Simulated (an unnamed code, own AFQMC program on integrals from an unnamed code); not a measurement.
# The copper atom (doublet): quantum Monte Carlo beside coupled cluster, def2-TZVP, part 2 of 2

unnamed code, Gaussian basis, and an in-house AFQMC program on its integrals; all values are calculated; def2-TZVP, frozen cores. Earlier steps stand in the parts before.

## 10. Phaseless AFQMC, CISD trial on UHF

It reads the integrals that the CCSD(T) run on this determinant wrote.

Command:

```bash
$ afqmc ham --method phaseless --trial cisd --walkers 4000 --populations 20 --least-time 60 --time-step 0.005 --steps-per-block 50 --equilibration-blocks 40 --max-blocks 4000 --target-error 0.00012 --factor-cut 1e-05 --start spin_pure --seed 9658 --release-times 0.24,0.5,1,1.5 --release-step 0.02 --release-every 3 --taylor-order 6
```

The program printed:

```text
orbitals 36  electrons 6 5  factors 268 of 310
reference energy -1638.92308086 Eh
CCSD correlation -0.34938025 Eh in 12 cycles, weight of the determinant in the CISD state 0.9324
energy of the start -1639.272397 Eh
 block  time / (1/Eh)  mean weight  energy / Eh
     1     0.250  0.9994  -1639.273551
     2     0.500  1.0005  -1639.276878
     3     0.750  0.9998  -1639.280644
     4     1.000  1.0003  -1639.282453
     5     1.250  0.9998  -1639.282356
     6     1.500  0.9997  -1639.281553
     7     1.750  1.0003  -1639.282908
     8     2.000  1.0000  -1639.282056
     9     2.250  0.9996  -1639.283141
    10     2.500  1.0004  -1639.282113
    11     2.750  0.9998  -1639.282928
    16     4.000  0.9996  -1639.281956
    21     5.250  0.9997  -1639.283531
    26     6.500  1.0001  -1639.283880
    31     7.750  1.0003  -1639.282138
    36     9.000  1.0002  -1639.284650
    41    10.250  0.9998  -1639.285632
    46    11.500  1.0001  -1639.283542
    51    12.750  0.9996  -1639.284281
    56    14.000  1.0004  -1639.283945
    61    15.250  1.0000  -1639.283677
    66    16.500  1.0003  -1639.282357
    71    17.750  0.9996  -1639.280484
    76    19.000  1.0002  -1639.283230
    81    20.250  0.9990  -1639.282016
    86    21.500  1.0002  -1639.282555
    91    22.750  1.0004  -1639.283073
    96    24.000  1.0002  -1639.284254
   101    25.250  0.9997  -1639.283414
   106    26.500  0.9998  -1639.285482
   111    27.750  0.9998  -1639.282311
   116    29.000  0.9999  -1639.280871
   121    30.250  0.9999  -1639.283667
   126    31.500  0.9998  -1639.281748
   131    32.750  0.9998  -1639.281754
   136    34.000  1.0001  -1639.282900
   141    35.250  0.9994  -1639.282401
   146    36.500  1.0000  -1639.283144
   151    37.750  0.9992  -1639.283286
   156    39.000  1.0001  -1639.283076
   161    40.250  0.9999  -1639.284593
   166    41.500  0.9999  -1639.281306
   171    42.750  0.9996  -1639.281429
   176    44.000  1.0002  -1639.283502
   181    45.250  1.0001  -1639.283134
   186    46.500  1.0003  -1639.282093
   191    47.750  0.9993  -1639.281655
   196    49.000  1.0001  -1639.280833
   201    50.250  0.9997  -1639.281878
   206    51.500  0.9997  -1639.282068
   211    52.750  1.0004  -1639.283850
   216    54.000  1.0003  -1639.283568
error from the spread of 20 populations
released: time / (1/Eh)  energy / Eh  error  mean overlap
  0.24  -1639.282974  0.000149  0.9982
  0.50  -1639.283323  0.000089  0.9967
  1.00  -1639.283181  0.000217  0.9934
  1.50  -1639.283227  0.000228  0.9923
energy -1639.282640 +/- 0.000116 Eh
```

Energy -44607.1531 ± 0.0032 eV. Caveats: constraint bias not in the error.

## 11. Phaseless AFQMC, single-determinant trial on UHF

It reads the integrals that the CCSD(T) run on this determinant wrote.

Command:

```bash
$ afqmc ham --method phaseless --trial hf --walkers 4000 --populations 20 --least-time 40 --time-step 0.005 --steps-per-block 20 --equilibration-blocks 160 --max-blocks 4000 --target-error 0.0006 --factor-cut 1e-05 --start spin_pure --seed 708 --taylor-order 6
```

The program printed:

```text
orbitals 36  electrons 6 5  factors 268 of 310
reference energy -1638.92308086 Eh
CCSD correlation -0.34938025 Eh in 12 cycles, weight of the determinant in the CISD state 0.9324
energy of the start -1638.923137 Eh
 block  time / (1/Eh)  mean weight  energy / Eh
     1     0.100  1.0040  -1639.113409
     2     0.200  1.0038  -1639.191578
     3     0.300  1.0039  -1639.228278
     4     0.400  1.0022  -1639.243814
     5     0.500  1.0022  -1639.248471
     6     0.600  1.0015  -1639.253680
     7     0.700  1.0012  -1639.262149
     8     0.800  1.0007  -1639.264920
     9     0.900  1.0001  -1639.266029
    10     1.000  1.0006  -1639.272690
    15     1.500  1.0005  -1639.285137
    22     2.200  0.9995  -1639.279574
    29     2.900  0.9997  -1639.289922
    36     3.600  1.0003  -1639.270762
    43     4.300  0.9995  -1639.284939
    50     5.000  1.0004  -1639.298050
    57     5.700  0.9998  -1639.293469
    64     6.400  1.0001  -1639.290160
    71     7.100  0.9999  -1639.290040
    78     7.800  1.0007  -1639.282196
    85     8.500  0.9999  -1639.280894
    92     9.200  1.0001  -1639.297448
    99     9.900  1.0009  -1639.296530
   106    10.600  0.9995  -1639.278097
   113    11.300  0.9997  -1639.289051
   120    12.000  0.9989  -1639.289561
   127    12.700  1.0000  -1639.297295
   134    13.400  1.0000  -1639.287258
   141    14.100  1.0005  -1639.294490
   148    14.800  0.9993  -1639.278881
   155    15.500  1.0002  -1639.291227
   162    16.200  0.9995  -1639.273274
   169    16.900  0.9997  -1639.290118
   176    17.600  0.9995  -1639.281293
   183    18.300  1.0004  -1639.296252
   190    19.000  0.9998  -1639.283075
   197    19.700  0.9989  -1639.278662
   204    20.400  0.9994  -1639.283784
   211    21.100  0.9993  -1639.282883
   218    21.800  0.9998  -1639.283547
   225    22.500  0.9996  -1639.291345
   232    23.200  0.9999  -1639.288359
   239    23.900  1.0003  -1639.287434
   246    24.600  1.0004  -1639.283309
   253    25.300  1.0008  -1639.297286
   260    26.000  0.9994  -1639.277885
   267    26.700  0.9998  -1639.286727
   274    27.400  0.9995  -1639.283918
   281    28.100  1.0003  -1639.293310
   288    28.800  1.0007  -1639.296149
   295    29.500  0.9998  -1639.290279
   302    30.200  0.9995  -1639.291531
   309    30.900  1.0001  -1639.282779
error from the spread of 20 populations
energy -1639.284331 +/- 0.000945 Eh
```

Hardware: 1 × NVIDIA H100 80GB HBM3 with 2 threads of AMD EPYC 7R13 (Zen 3), shared host.

Energy -44607.1991 ± 0.0257 eV. Caveats: constraint bias not in the error; error above the target.

## 12. Free-projection AFQMC, CISD trial on UHF

It reads the integrals that the CCSD(T) run on this determinant wrote.

Command:

```bash
$ afqmc ham --method free --trial cisd --walkers 4000 --time-step 0.03 --max-blocks 4000 --target-error 0.00024 --factor-cut 1e-05 --seed 4061 --times 0,0.21,0.42,0.81,1.2,1.8,2.4,3 --taylor-order 8
```

The program printed:

```text
orbitals 36  electrons 6 5  factors 268 of 310
reference energy -1638.92308086 Eh
CCSD correlation -0.34938025 Eh in 12 cycles, weight of the determinant in the CISD state 0.9324
repeat  energy at the last time / Eh  error
    10  -1639.283327  0.000643
    20  -1639.283438  0.000397
    30  -1639.283506  0.000284
    40  -1639.283463  0.000233
time / (1/Eh)  energy / Eh  error  mean overlap
  0.00  -1639.272433  0.000074  1.0725
  0.21  -1639.279079  0.000072  1.0728
  0.42  -1639.280895  0.000082  1.0719
  0.81  -1639.282211  0.000095  1.0727
  1.20  -1639.282828  0.000135  1.0703
  1.80  -1639.283046  0.000124  1.0759
  2.40  -1639.283216  0.000171  1.0798
  3.00  -1639.283427  0.000229  1.0844
energy -1639.283427 +/- 0.000229 Eh
```

Hardware: 1 × NVIDIA H100 80GB HBM3 with 2 threads of AMD EPYC 7R13 (Zen 3), shared host.

Energy -44607.1745 ± 0.0062 eV. Caveats: remainder of the start not in the error.

## 13. All levels side by side

On the UHF determinant, counted from CCSDT(Q) (a yardstick, not exact):

| level | energy (eV) | from CCSDT(Q) (meV) | statistical error (meV) |
| --- | --- | --- | --- |
| HF | -44597.3690 | +9806.9 |  |
| MP2 | -44608.3035 | -1127.6 |  |
| CCSD | -44606.8761 | +299.8 |  |
| CCSD(T) | -44607.1938 | -17.9 |  |
| CCSDT(Q) | -44607.1759 | 0.0 |  |
| Phaseless AFQMC, CISD trial, step 0.005, 4000 walkers | -44607.1531 | +22.8 | 3.2 |
| Phaseless AFQMC, single-determinant trial, step 0.005, 4000 walkers | -44607.1991 | -23.2 | 25.7 |
| Free-projection AFQMC, CISD trial, step 0.03, 4000 walkers | -44607.1745 | +1.4 | 6.2 |

The functionals' totals stand on their own zeros and serve differences with other points: PBE -44633.326 eV; r2SCAN -44639.410 eV; PBE0 -44633.318 eV; B3LYP -44641.428 eV; wB97M-V -44637.390 eV; B2PLYP -44631.774 eV.

## 14. Results

This closing draws on all 2 parts.

| quantity | value |
| --- | --- |
| CCSD(T) on UHF from CCSDT(Q) | -17.9 meV |
| Phaseless AFQMC, CISD trial on UHF from CCSDT(Q) | +22.8 ± 3.2 meV |
| Phaseless AFQMC, single-determinant trial on UHF from CCSDT(Q) | -23.2 ± 25.7 meV |
| Free-projection AFQMC, CISD trial on UHF from CCSDT(Q) | +1.4 ± 6.2 meV |

In words: On UHF the phaseless walk with the CISD trial lies +22.8 meV from CCSDT(Q), 7 times its error bar. Free projection has no constraint; at the last time it gives +1.4 ± 6.2 meV, and from a start that isn't spin pure other spins can mix in. Error bars are statistical and leave out the constraint, the time step and what remains of the start.
